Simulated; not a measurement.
# Sr2Al: a trial structure relaxed, part 2 of 3

Where does this trial cell of Sr2Al go when cell and atoms are let free?

DFT PBE, scalar-relativistic, plane waves, PAW. The steps go on from the part before.

**3. Coarse relaxation**

input.yaml

```yaml
crystal:
  lattice:
    - [5.61775758, 0.0, 0.0]
    - [0.0, 5.61775758, 0.0]
    - [0.0, 0.0, 5.61775758]
  atoms:
    - { symbol: Sr, position: [0.75, 0.75, 0.75] }
    - { symbol: Sr, position: [0.25, 0.25, 0.75] }
    - { symbol: Sr, position: [0.25, 0.75, 0.25] }
    - { symbol: Sr, position: [0.75, 0.25, 0.25] }
    - { symbol: Al, position: [0.0, 0.0, 0.0] }
    - { symbol: Al, position: [0.5, 0.5, 0.5] }
basis:
  ecutwfc: 420
kpoints:
  mp_grid: { grid: [4, 4, 4] }
hamiltonian:
  xc: pbe
scf:
  occupations: { method: gaussian, width: 0.1 }
  lower_state_search: "off"
output:
  forces: true
  stress: true
  eigenvalues: true
relax:
  adjacent_minimum: "off"
  f_tol: 0.04
  max_steps: 70
  cell: { stress_tol: 0.4 }
```

Run with:

```sh
$ dft run input.yaml --threads 1 --pin off --max-ram 2560MiB --backend cpu --events-out ev --progress --plain --runs-dir out
```

Output:

```text
Warning: RAYON_NUM_THREADS=1 ignored (pool sized by the plan → 1); use --threads N
Engine: dft, aarch64-unknown-linux-gnu
Pseudopotentials: kind: paw
Pseudopotential: Sr, paw, valence charge 10, recommended cutoff 420 eV (normal), Sr.paw
Pseudopotential: Al, paw, valence charge 3, recommended cutoff 420 eV (normal), Al.paw
Functional definition: PBE
  parameter kappa = 0.804
  parameter beta = 0.06672455060314922
  exchange = pbe_x(kappa = kappa, mu = beta*pi^2/3)
  correlation = pbe_c(beta = beta)
Crystal: 6 atoms, lattice volume = 177.292 Å³
Basis set: ecut = 420 eV, 3431 PW (Γ), exchange–correlation on 80×80×80 points (8 copies of the dense FFT grid, shifted against one another)
Bands: 29, of which v1, the nominal top of the filled ones, is band 23 counted from 1 (22 counted from 0)
Symmetry: 48 space group operations
Space group: Pn-3m (ITA 224), of the structure as read, at distance tolerance 5.6e-5 Å
k-points: 10 of 64
Non-local potential: Sr, projectors of the file, l = 0: 3, l = 1: 2, l = 2: 2
Non-local potential: Al, projectors of the file, l = 0: 2, l = 1: 2, l = 2: 1
PAW form: soft (Blöchl's): semilocal exchange-correlation on the pseudo side does not see the compensation charge
PAW one-centre angular grid: Sr, 110 points (default); XC on 64 Gauss nodes
PAW one-centre angular grid: Al, 110 points (default); XC on 64 Gauss nodes
Initial density: superposition of atomic densities (neutral atoms: chi_scale 0, normalization atom), corrected by the library's trained network
Initial wavefunctions: pseudopotential atomic-orbital guess
Functional: x = pbe(κ = 0.804, μ = 0.2195149727645171), c = pbe(β = 0.06672455060314922)
SCF iter   1: F=—  HF=-15240.107710 eV  |F-HF|=—  |Δ(HF+E_count)|=         —  Δρ=3.55e-3  dr2=3.73e-2  ethr=1.77e-3  ⟨swp⟩=9.5  Hψ=1735  notcnv=0
preconditioner: auto → Kerker (q_TF=auto, 2.179 Å⁻¹)  [metal: Δε(μ)=0.040 eV  Ē_g=2.969 eV  σ=0.100 eV  W_gap=0.22  n_scr=26 (ndim 8)  ℏωp=10.4 eV  f_vac=0.000  D(μ)=9.37/eV (n_scr^D=80)]
SCF iter   2: F=—  HF=-15240.103679 eV  |F-HF|=—  |Δ(HF+E_count)|=   4.03e-3  Δρ=2.43e-3  dr2=1.95e-2  ethr=8.11e-5  ⟨swp⟩=1.1  Hψ=371  notcnv=0
SCF iter   3: F=—  HF=-15240.101214 eV  |F-HF|=—  |Δ(HF+E_count)|=   2.46e-3  Δρ=5.15e-4  dr2=5.96e-4  ethr=4.23e-5  ⟨swp⟩=2.1  Hψ=329  notcnv=0
SCF iter   4: F=—  HF=-15240.101241 eV  |F-HF|=—  |Δ(HF+E_count)|=   2.73e-5  Δρ=2.57e-4  dr2=1.30e-4  ethr=1.30e-6  ⟨swp⟩=2.5  Hψ=529  notcnv=0
SCF iter   5: F=—  HF=-15240.101264 eV  |F-HF|=—  |Δ(HF+E_count)|=   2.30e-5  Δρ=5.05e-5  dr2=2.49e-6  ethr=2.82e-7  ⟨swp⟩=2.5  Hψ=445  notcnv=0
SCF iter   6: F=—  HF=-15240.101303 eV  |F-HF|=—  |Δ(HF+E_count)|=   3.92e-5  Δρ=1.44e-5  dr2=2.75e-7  ethr=5.42e-9  ⟨swp⟩=2.0  Hψ=443  notcnv=0
SCF iter   7: F=-15240.101303 eV  HF=-15240.101303 eV  |F-HF|=2.78e-9  |Δ(HF+E_count)|=  6.60e-10  Δρ=1.80e-6  dr2=4.14e-9  ethr=2.17e-10  ⟨swp⟩=8.5  Hψ=1468  notcnv=0
SCF 1 converged in 7 iterations: F = -15240.101303 eV  dr2 = 4.14e-9
relax step   1: F+E_penalty+E_count = -15240.10130332 eV  Δ(F+E_penalty+E_count) = +0.000e0 eV  max|allowed force component| = 2.409e-19 eV/Å  Δτ_max = 0.0000 Å  P = +25.813 GPa  Ω = 177.292 Å³  (7 SCF iters, dr2 threshold 1.00e-7 eV, accepted)
Crystal: 6 atoms, lattice volume = 204.505 Å³
Basis set: ecut = 420 eV, 3911 PW (Γ), exchange–correlation on 80×80×80 points (8 copies of the dense FFT grid, shifted against one another)
Initial density: handed on by an earlier stage of this run
Initial wavefunctions: those handed on with the density
iter 1 solved again at ethr=2.67e-4 eV; its pass at ethr=3.10e-3 eV (dr2=1.23e-1 eV) is discarded
SCF iter   1: F=—  HF=-15243.655189 eV  |F-HF|=—  |Δ(HF+E_count)|=         —  Δρ=5.22e-3  dr2=1.27e-1  ethr=2.67e-4  ⟨swp⟩=1.0  Hψ=1621  notcnv=0
preconditioner: auto → Kerker (q_TF=auto, 2.128 Å⁻¹)  [metal: Δε(μ)=0.083 eV  Ē_g=2.842 eV  σ=0.100 eV  W_gap=0.39  n_scr=26 (ndim 8)  ℏωp=9.7 eV  f_vac=0.000  D(μ)=7.60/eV (n_scr^D=56)]
SCF iter   2: F=—  HF=-15243.632602 eV  |F-HF|=—  |Δ(HF+E_count)|=   2.26e-2  Δρ=3.00e-3  dr2=4.57e-2  ethr=2.67e-4  ⟨swp⟩=1.0  Hψ=290  notcnv=0
SCF iter   3: F=—  HF=-15243.623758 eV  |F-HF|=—  |Δ(HF+E_count)|=   8.84e-3  Δρ=5.45e-4  dr2=1.06e-3  ethr=9.95e-5  ⟨swp⟩=2.5  Hψ=438  notcnv=0
SCF iter   4: F=—  HF=-15243.623937 eV  |F-HF|=—  |Δ(HF+E_count)|=   1.79e-4  Δρ=1.62e-4  dr2=1.10e-4  ethr=2.31e-6  ⟨swp⟩=2.8  Hψ=504  notcnv=0
SCF iter   5: F=—  HF=-15243.623811 eV  |F-HF|=—  |Δ(HF+E_count)|=   1.26e-4  Δρ=3.67e-5  dr2=4.28e-6  ethr=2.39e-7  ⟨swp⟩=2.4  Hψ=420  notcnv=0
SCF iter   6: F=-15243.623812 eV  HF=-15243.623812 eV  |F-HF|=2.54e-8  |Δ(HF+E_count)|=   8.78e-7  Δρ=7.52e-6  dr2=2.02e-7  ethr=1.30e-9  ⟨swp⟩=8.6  Hψ=1454  notcnv=0
SCF 2 converged in 6 iterations: F = -15243.623812 eV  dr2 = 2.02e-7
relax step   2: F+E_penalty+E_count = -15243.62381167 eV  Δ(F+E_penalty+E_count) = -3.523e0 eV  max|allowed force component| = 5.975e-18 eV/Å  Δτ_max = 0.0000 Å  P = +16.321 GPa  Ω = 204.505 Å³  energy of the carried Pulay correction = -2.242e-3 eV  (6 SCF iters, dr2 threshold 6.00e-7 eV, accepted)
Crystal: 6 atoms, lattice volume = 234.370 Å³
Basis set: ecut = 420 eV, 4625 PW (Γ), exchange–correlation on 80×80×80 points (8 copies of the dense FFT grid, shifted against one another)
iter 1 solved again at ethr=2.87e-4 eV; its pass at ethr=3.10e-3 eV (dr2=1.32e-1 eV) is discarded
SCF iter   1: F=—  HF=-15246.023128 eV  |F-HF|=—  |Δ(HF+E_count)|=         —  Δρ=4.31e-3  dr2=1.34e-1  ethr=2.87e-4  ⟨swp⟩=1.0  Hψ=1646  notcnv=0
preconditioner: auto → Resta (q_TF=auto, 2.080 Å⁻¹)  ε∞=11.4  [insulator: Δε(μ)=0.105 eV  Ē_g=2.819 eV  σ=0.100 eV  W_gap=0.52  n_scr=32 (ndim 8)  ℏωp=9.1 eV  f_vac=0.000  D(μ)=7.29/eV (n_scr^D=56)  ε∞_Penn≈11.4]
SCF iter   2: F=—  HF=-15245.999225 eV  |F-HF|=—  |Δ(HF+E_count)|=   2.39e-2  Δρ=2.32e-3  dr2=3.93e-2  ethr=2.87e-4  ⟨swp⟩=1.4  Hψ=295  notcnv=0
SCF iter   3: F=—  HF=-15245.993001 eV  |F-HF|=—  |Δ(HF+E_count)|=   6.22e-3  Δρ=4.79e-4  dr2=1.08e-3  ethr=8.53e-5  ⟨swp⟩=2.0  Hψ=352  notcnv=0
SCF iter   4: F=—  HF=-15245.993332 eV  |F-HF|=—  |Δ(HF+E_count)|=   3.31e-4  Δρ=1.16e-4  dr2=6.22e-5  ethr=2.34e-6  ⟨swp⟩=3.0  Hψ=498  notcnv=0
SCF iter   5: F=—  HF=-15245.993354 eV  |F-HF|=—  |Δ(HF+E_count)|=   2.12e-5  Δρ=2.56e-5  dr2=2.60e-6  ethr=1.35e-7  ⟨swp⟩=2.0  Hψ=362  notcnv=0
SCF iter   6: F=-15245.993354 eV  HF=-15245.993354 eV  |F-HF|=4.19e-8  |Δ(HF+E_count)|=   1.41e-7  Δρ=6.07e-6  dr2=1.20e-7  ethr=1.30e-9  ⟨swp⟩=8.6  Hψ=1407  notcnv=0
SCF 3 converged in 6 iterations: F = -15245.993354 eV  dr2 = 1.20e-7
relax step   3: F+E_penalty+E_count = -15245.99335357 eV  Δ(F+E_penalty+E_count) = -2.370e0 eV  max|allowed force component| = 6.626e-18 eV/Å  Δτ_max = 0.0000 Å  P = +9.658 GPa  Ω = 234.370 Å³  energy of the carried Pulay correction = -4.364e-3 eV  (6 SCF iters, dr2 threshold 6.00e-7 eV, accepted)
Crystal: 6 atoms, lattice volume = 267.010 Å³
Basis set: ecut = 420 eV, 5185 PW (Γ), exchange–correlation on 80×80×80 points (8 copies of the dense FFT grid, shifted against one another)
iter 1 solved again at ethr=2.62e-4 eV; its pass at ethr=3.10e-3 eV (dr2=1.21e-1 eV) is discarded
SCF iter   1: F=—  HF=-15247.487617 eV  |F-HF|=—  |Δ(HF+E_count)|=         —  Δρ=3.53e-3  dr2=1.20e-1  ethr=2.62e-4  ⟨swp⟩=1.0  Hψ=1643  notcnv=0
preconditioner: auto → Resta (q_TF=auto, 2.035 Å⁻¹)  ε∞=10.3  [insulator: Δε(μ)=0.119 eV  Ē_g=2.781 eV  σ=0.100 eV  W_gap=0.59  n_scr=32 (ndim 8)  ℏωp=8.5 eV  f_vac=0.000  D(μ)=7.80/eV (n_scr^D=56)  ε∞_Penn≈10.3]
SCF iter   2: F=—  HF=-15247.467655 eV  |F-HF|=—  |Δ(HF+E_count)|=   2.00e-2  Δρ=1.89e-3  dr2=3.41e-2  ethr=2.62e-4  ⟨swp⟩=1.6  Hψ=299  notcnv=0
SCF iter   3: F=—  HF=-15247.463295 eV  |F-HF|=—  |Δ(HF+E_count)|=   4.36e-3  Δρ=4.41e-4  dr2=1.11e-3  ethr=7.42e-5  ⟨swp⟩=2.0  Hψ=347  notcnv=0
SCF iter   4: F=—  HF=-15247.463663 eV  |F-HF|=—  |Δ(HF+E_count)|=   3.68e-4  Δρ=9.40e-5  dr2=5.31e-5  ethr=2.42e-6  ⟨swp⟩=3.0  Hψ=499  notcnv=0
SCF iter   5: F=—  HF=-15247.463841 eV  |F-HF|=—  |Δ(HF+E_count)|=   1.77e-4  Δρ=2.40e-5  dr2=3.94e-6  ethr=1.15e-7  ⟨swp⟩=2.0  Hψ=362  notcnv=0
SCF iter   6: F=-15247.463841 eV  HF=-15247.463841 eV  |F-HF|=3.76e-8  |Δ(HF+E_count)|=   1.66e-7  Δρ=5.77e-6  dr2=1.77e-7  ethr=1.30e-9  ⟨swp⟩=9.2  Hψ=1420  notcnv=0
SCF 4 converged in 6 iterations: F = -15247.463841 eV  dr2 = 1.77e-7
relax step   4: F+E_penalty+E_count = -15247.46384057 eV  Δ(F+E_penalty+E_count) = -1.470e0 eV  max|allowed force component| = 6.505e-18 eV/Å  Δτ_max = 0.0000 Å  P = +5.157 GPa  Ω = 267.010 Å³  energy of the carried Pulay correction = -6.363e-3 eV  (6 SCF iters, dr2 threshold 6.00e-7 eV, accepted)
Crystal: 6 atoms, lattice volume = 303.497 Å³
Basis set: ecut = 420 eV, 6031 PW (Γ), exchange–correlation on 80×80×80 points (8 copies of the dense FFT grid, shifted against one another)
iter 1 solved again at ethr=2.60e-4 eV; its pass at ethr=3.10e-3 eV (dr2=1.20e-1 eV) is discarded
SCF iter   1: F=—  HF=-15248.275289 eV  |F-HF|=—  |Δ(HF+E_count)|=         —  Δρ=3.06e-3  dr2=1.19e-1  ethr=2.60e-4  ⟨swp⟩=1.3  Hψ=1562  notcnv=0
preconditioner: auto → Kerker (q_TF=auto, 1.992 Å⁻¹)  [metal: Δε(μ)=0.094 eV  Ē_g=2.720 eV  σ=0.100 eV  W_gap=0.48  n_scr=32 (ndim 8)  ℏωp=8.0 eV  f_vac=0.000  D(μ)=7.60/eV (n_scr^D=56)]
SCF iter   2: F=—  HF=-15248.258797 eV  |F-HF|=—  |Δ(HF+E_count)|=   1.65e-2  Δρ=1.85e-3  dr2=4.44e-2  ethr=2.58e-4  ⟨swp⟩=1.1  Hψ=291  notcnv=0
SCF iter   3: F=—  HF=-15248.252723 eV  |F-HF|=—  |Δ(HF+E_count)|=   6.07e-3  Δρ=4.40e-4  dr2=1.37e-3  ethr=9.64e-5  ⟨swp⟩=2.0  Hψ=346  notcnv=0
SCF iter   4: F=—  HF=-15248.253172 eV  |F-HF|=—  |Δ(HF+E_count)|=   4.49e-4  Δρ=1.20e-4  dr2=1.07e-4  ethr=2.97e-6  ⟨swp⟩=3.0  Hψ=508  notcnv=0
SCF iter   5: F=—  HF=-15248.253016 eV  |F-HF|=—  |Δ(HF+E_count)|=   1.56e-4  Δρ=3.31e-5  dr2=8.85e-6  ethr=2.32e-7  ⟨swp⟩=2.0  Hψ=362  notcnv=0
SCF iter   6: F=—  HF=-15248.253016 eV  |F-HF|=—  |Δ(HF+E_count)|=   1.53e-7  Δρ=1.00e-5  dr2=7.43e-7  ethr=1.92e-8  ⟨swp⟩=2.0  Hψ=361  notcnv=0
SCF iter   7: F=-15248.253016 eV  HF=-15248.253016 eV  |F-HF|=1.22e-8  |Δ(HF+E_count)|=   1.47e-7  Δρ=2.50e-6  dr2=3.87e-8  ethr=1.30e-9  ⟨swp⟩=6.4  Hψ=1185  notcnv=0
SCF 5 converged in 7 iterations: F = -15248.253016 eV  dr2 = 3.87e-8
relax step   5: F+E_penalty+E_count = -15248.25301620 eV  Δ(F+E_penalty+E_count) = -7.892e-1 eV  max|allowed force component| = 6.939e-18 eV/Å  Δτ_max = 0.0000 Å  P = +2.038 GPa  Ω = 303.497 Å³  energy of the carried Pulay correction = -8.288e-3 eV  (7 SCF iters, dr2 threshold 6.00e-7 eV, accepted)
Crystal: 6 atoms, lattice volume = 343.166 Å³
Basis set: ecut = 420 eV, 6667 PW (Γ), exchange–correlation on 80×80×80 points (8 copies of the dense FFT grid, shifted against one another)
iter 1 solved again at ethr=2.47e-4 eV; its pass at ethr=3.10e-3 eV (dr2=1.14e-1 eV) is discarded
SCF iter   1: F=—  HF=-15248.492978 eV  |F-HF|=—  |Δ(HF+E_count)|=         —  Δρ=2.64e-3  dr2=1.12e-1  ethr=2.47e-4  ⟨swp⟩=1.0  Hψ=1564  notcnv=0
preconditioner: auto → Kerker (q_TF=auto, 1.952 Å⁻¹)  [metal: Δε(μ)=0.075 eV  Ē_g=2.648 eV  σ=0.100 eV  W_gap=0.40  n_scr=32 (ndim 8)  ℏωp=7.5 eV  f_vac=0.000  D(μ)=7.42/eV (n_scr^D=32)]
SCF iter   2: F=—  HF=-15248.478000 eV  |F-HF|=—  |Δ(HF+E_count)|=   1.50e-2  Δρ=1.61e-3  dr2=4.19e-2  ethr=2.44e-4  ⟨swp⟩=1.1  Hψ=291  notcnv=0
SCF iter   3: F=—  HF=-15248.472416 eV  |F-HF|=—  |Δ(HF+E_count)|=   5.58e-3  Δρ=4.02e-4  dr2=1.37e-3  ethr=9.11e-5  ⟨swp⟩=2.0  Hψ=343  notcnv=0
SCF iter   4: F=—  HF=-15248.472889 eV  |F-HF|=—  |Δ(HF+E_count)|=   4.73e-4  Δρ=1.08e-4  dr2=1.07e-4  ethr=2.97e-6  ⟨swp⟩=3.0  Hψ=499  notcnv=0
SCF iter   5: F=—  HF=-15248.472165 eV  |F-HF|=—  |Δ(HF+E_count)|=   7.23e-4  Δρ=3.12e-5  dr2=8.44e-6  ethr=2.33e-7  ⟨swp⟩=2.0  Hψ=362  notcnv=0
SCF iter   6: F=—  HF=-15248.472166 eV  |F-HF|=—  |Δ(HF+E_count)|=   6.06e-7  Δρ=9.41e-6  dr2=8.86e-7  ethr=1.83e-8  ⟨swp⟩=2.0  Hψ=362  notcnv=0
SCF iter   7: F=-15248.472166 eV  HF=-15248.472166 eV  |F-HF|=2.68e-8  |Δ(HF+E_count)|=   1.82e-7  Δρ=2.89e-6  dr2=6.99e-8  ethr=1.30e-9  ⟨swp⟩=6.8  Hψ=1194  notcnv=0
SCF 6 converged in 7 iterations: F = -15248.472166 eV  dr2 = 6.99e-8
relax step   6: F+E_penalty+E_count = -15248.47216603 eV  Δ(F+E_penalty+E_count) = -2.191e-1 eV  max|allowed force component| = 6.312e-18 eV/Å  Δτ_max = 0.0000 Å  P = -0.095 GPa  Ω = 343.166 Å³  energy of the carried Pulay correction = -1.009e-2 eV  (7 SCF iters, dr2 threshold 6.00e-7 eV, accepted)
Basis set: ecut = 420 eV, 6667 PW (Γ), exchange–correlation on 96×96×96 points (8 copies of the dense FFT grid, shifted against one another)
Initial wavefunctions: pseudopotential atomic-orbital guess (no wavefunctions were taken with the density)
iter 1 solved again at ethr=4.86e-6 eV; its pass at ethr=3.10e-3 eV (dr2=2.23e-3 eV) is discarded
SCF iter   1: F=—  HF=-15248.638808 eV  |F-HF|=—  |Δ(HF+E_count)|=         —  Δρ=9.62e-4  dr2=2.46e-3  ethr=4.86e-6  ⟨swp⟩=4.4  Hψ=2581  notcnv=0
preconditioner: auto → Kerker (q_TF=auto, 1.952 Å⁻¹)  [metal: Δε(μ)=0.066 eV  Ē_g=2.686 eV  σ=0.100 eV  W_gap=0.35  n_scr=32 (ndim 8)  ℏωp=7.5 eV  f_vac=0.000  D(μ)=7.58/eV (n_scr^D=32)]
SCF iter   2: F=—  HF=-15248.639623 eV  |F-HF|=—  |Δ(HF+E_count)|=   8.15e-4  Δρ=4.90e-4  dr2=6.14e-4  ethr=4.86e-6  ⟨swp⟩=2.0  Hψ=316  notcnv=0
SCF iter   3: F=—  HF=-15248.640008 eV  |F-HF|=—  |Δ(HF+E_count)|=   3.85e-4  Δρ=3.74e-5  dr2=7.59e-6  ethr=1.34e-6  ⟨swp⟩=2.0  Hψ=361  notcnv=0
SCF iter   4: F=—  HF=-15248.640011 eV  |F-HF|=—  |Δ(HF+E_count)|=   3.48e-6  Δρ=1.06e-5  dr2=4.76e-7  ethr=1.65e-8  ⟨swp⟩=2.5  Hψ=537  notcnv=0
SCF iter   5: F=—  HF=-15248.640248 eV  |F-HF|=—  |Δ(HF+E_count)|=   2.36e-4  Δρ=3.41e-6  dr2=7.25e-8  ethr=1.03e-9  ⟨swp⟩=2.0  Hψ=341  notcnv=0
SCF iter   6: F=—  HF=-15248.640248 eV  |F-HF|=—  |Δ(HF+E_count)|=   2.92e-8  Δρ=1.09e-6  dr2=1.05e-8  ethr=1.58e-10  ⟨swp⟩=3.0  Hψ=527  notcnv=0
SCF iter   7: F=-15248.640248 eV  HF=-15248.640248 eV  |F-HF|=9.82e-11  |Δ(HF+E_count)|=  8.17e-10  Δρ=1.71e-7  dr2=3.14e-10  ethr=8.35e-12  ⟨swp⟩=7.5  Hψ=1420  notcnv=0
SCF 7 converged in 7 iterations: F = -15248.640248 eV  dr2 = 3.14e-10
relax step   7: F+E_penalty+E_count = -15248.64024774 eV  Δ(F+E_penalty+E_count) = -1.681e-1 eV  max|allowed force component| = 5.011e-18 eV/Å  Δτ_max = 0.0000 Å  P = +0.339 GPa  Ω = 343.166 Å³  stress off target by 3.39e-1 GPa  SCF on the basis re-selected at this cell (its energy is not comparable with the rows above)  (7 SCF iters)
basis re-selected at this cell: Δ(F+E_penalty+E_count) = -1.681e-1 eV, ΔP = +0.435 GPa vs the last step (what re-selecting the basis moved, of the pressure what is left beyond the Pulay correction that the steps carried, after the strain that the cell walked since its last selection, with what the two solves' SCF thresholds leave and, on support functions, any second-order correction that the steps lacked; it is no measure of the basis error at this ecutwfc). The dense FFT grid was sized anew with the basis: this SCF ran on 48×48×48 points, the steps before it on 40×40×40, so part of this shift can come from that change (see relax.cell in the input reference). This SCF's stress stands 3.39e-1 GPa from its target on what of the cell is left free (relax.cell.stress_tol is 4.00e-1 GPa) and its largest allowed force component is 5.01e-18 eV/Å (relax.f_tol is 4.00e-2 eV/Å): within both
SCF converged after 7 iterations
Free energy (F): -15248.640248 eV
Harris-Foulkes:  -15248.640248 eV  (|F-HF|=9.82e-11)
Internal energy: -15248.602424 eV  (E = F + TS)
E sigma→0 (E₀):  -15248.621336 eV
Entropy (-TS):   -0.037824 eV (-6.304 meV/atom)
Fermi energy:    3.022218 eV
--- Per-component energies (eV) ---
  E_band       = -623.556185
  E_kinetic    = 1006.649809
  E_local      = -3520.353917  (includes V_loc(G=0)·N_el)
  E_nonlocal   = 833.072675
  E_hartree    = 958.343559
  E_xc         = -760.290588
  E_vxc        = -689.330078  (∫ρ·V_xc dr)
  E_paw        = -11713.703033  (= ΣΔE_a)
  E_vpaw       = -170.281443  (= ΣTr[D̂ρ^β])
  E_aug_tail   = -0.000009  (compensation charges beyond the density's cutoff)
  E_ewald      = -2052.320920
  E_smearing   = -0.037824  (= −TS)
  E_closure    = -0.000000  (closes the sum)
  Σ components = -15248.640248   (vs F -15248.640248, Δ=0.00e0)
--- Forces (eV/Å), atoms counted from 1 ---
  atom   1  Sr     0.00000000     0.00000000    -0.00000000
  atom   2  Sr     0.00000000    -0.00000000     0.00000000
  atom   3  Sr     0.00000000     0.00000000     0.00000000
  atom   4  Sr     0.00000000     0.00000000    -0.00000000
  atom   5  Al    -0.00000000    -0.00000000    -0.00000000
  atom   6  Al     0.00000000     0.00000000     0.00000000
  max |Σ_I F_I| component: 7.23e-19 eV/Å
--- Stress (GPa, compression-positive) ---
        0.339427      -0.000000       0.000000
       -0.000000       0.339427      -0.000000
        0.000000      -0.000000       0.339427
  P = ⅓ Tr σ = 0.3394 GPa (3.394 kbar)
--- Band table (eV; the first three rows and the last of 10) ---
  k-point 0: bands = ["-33.5127", "-33.5105", "-33.5105", "-33.5105", "-15.5561", "-15.5561", "-15.5344", "-15.5344", "-15.5344", "-15.5273", "-15.5273", "-15.5273", "-15.4868", "-15.4393", "-15.4393", "-15.4393", "-2.0423", "-0.7519", "1.8608", "1.8608", "1.8608", "2.1513", "3.8213", "3.8213", "3.9120", "3.9120", "4.0212", "4.0212", "4.0212"]
  k-point 1: bands = ["-33.5124", "-33.5108", "-33.5105", "-33.5105", "-15.5529", "-15.5518", "-15.5376", "-15.5336", "-15.5336", "-15.5315", "-15.5277", "-15.5277", "-15.4801", "-15.4464", "-15.4397", "-15.4397", "-1.8873", "-0.9872", "1.9005", "2.0609", "2.0609", "2.1221", "3.4156", "3.4156", "3.5682", "3.8191", "3.8496", "3.8818", "4.5163"]
  k-point 2: bands = ["-33.5116", "-33.5116", "-33.5105", "-33.5105", "-15.5452", "-15.5452", "-15.5416", "-15.5416", "-15.5327", "-15.5327", "-15.5284", "-15.5284", "-15.4635", "-15.4635", "-15.4400", "-15.4400", "-1.4751", "-1.4751", "2.0120", "2.0120", "2.5746", "2.5746", "2.6767", "2.6767", "3.6374", "3.6374", "3.8347", "3.8347", "4.9368"]
  k-point 9: bands = ["-33.5112", "-33.5109", "-33.5109", "-33.5109", "-15.5557", "-15.5557", "-15.5557", "-15.5271", "-15.5271", "-15.5259", "-15.5259", "-15.5259", "-15.4887", "-15.4385", "-15.4385", "-15.4385", "-1.7259", "-0.8768", "1.7390", "1.7390", "1.7390", "2.5102", "2.5102", "2.5102", "3.8943", "3.8943", "3.8943", "4.8294", "4.8294"]
--- Relaxed structure (6 steps of the walk, 6 accepted, 1 SCFs on fresh bases) ---
  F+E_penalty+E_count = -15248.64024774 eV   max|allowed force component| = 5.011e-18 eV/Å   (the final SCF, on the basis selected at the relaxed cell)
  cell:  # Å, volume = 343.1662 Å³
    - [7.001130384075001, -3.9802552184002877e-33, 3.5950692295228405e-33]
    - [-3.9802552184002877e-33, 7.001130384075001, 0.0]
    - [4.622231866529367e-33, 0.0, 7.001130384075001]
  atoms:
    - { symbol: Sr, position: [0.75, 0.75, 0.75] }
    - { symbol: Sr, position: [0.25, 0.25, 0.75] }
    - { symbol: Sr, position: [0.25, 0.75, 0.25] }
    - { symbol: Sr, position: [0.75, 0.25, 0.25] }
    - { symbol: Al, position: [-1.7412305169504932e-34, 5.392250978940768e-35, 5.138156359687277e-37] }
    - { symbol: Al, position: [0.5, 0.5, 0.5] }
```

It took 26 s on 1 thread of Arm Neoverse V1, shared host; peak memory 0.47 GiB.

Step by step:

```csv
step,energy from step 1 (eV/cell),largest force component (eV/Å),pressure (GPa),volume (Å³)
1,0.0000,0.0000,25.81,177.29
2,-3.5225,0.0000,16.32,204.51
3,-5.8921,0.0000,9.66,234.37
4,-7.3625,0.0000,5.16,267.01
5,-8.1517,0.0000,2.04,303.50
6,-8.3709,0.0000,-0.10,343.17
7,-8.5389,0.0000,0.34,343.17
```

Step 1 is the start. Step 7 repeats the geometry before it on a plane-wave basis chosen anew for that cell, so its energy need not be comparable with the rows above.

|  | before | after | change |
| --- | --- | --- | --- |
| a (Å) | 5.618 | 7.001 | +24.6 % |
| b (Å) | 5.618 | 7.001 | +24.6 % |
| c (Å) | 5.618 | 7.001 | +24.6 % |
| volume (Å³/atom) | 29.55 | 57.19 | +93.6 % |
| shortest distance (Å) | 2.433 | 3.032 | +24.6 % |
| space group (0.01 Å) | Pn-3m | Pn-3m | same |

Forces and stress were held to the start's 48 operations: a distortion of lower symmetry was not tested.

(Continued in part 3 of 3.)
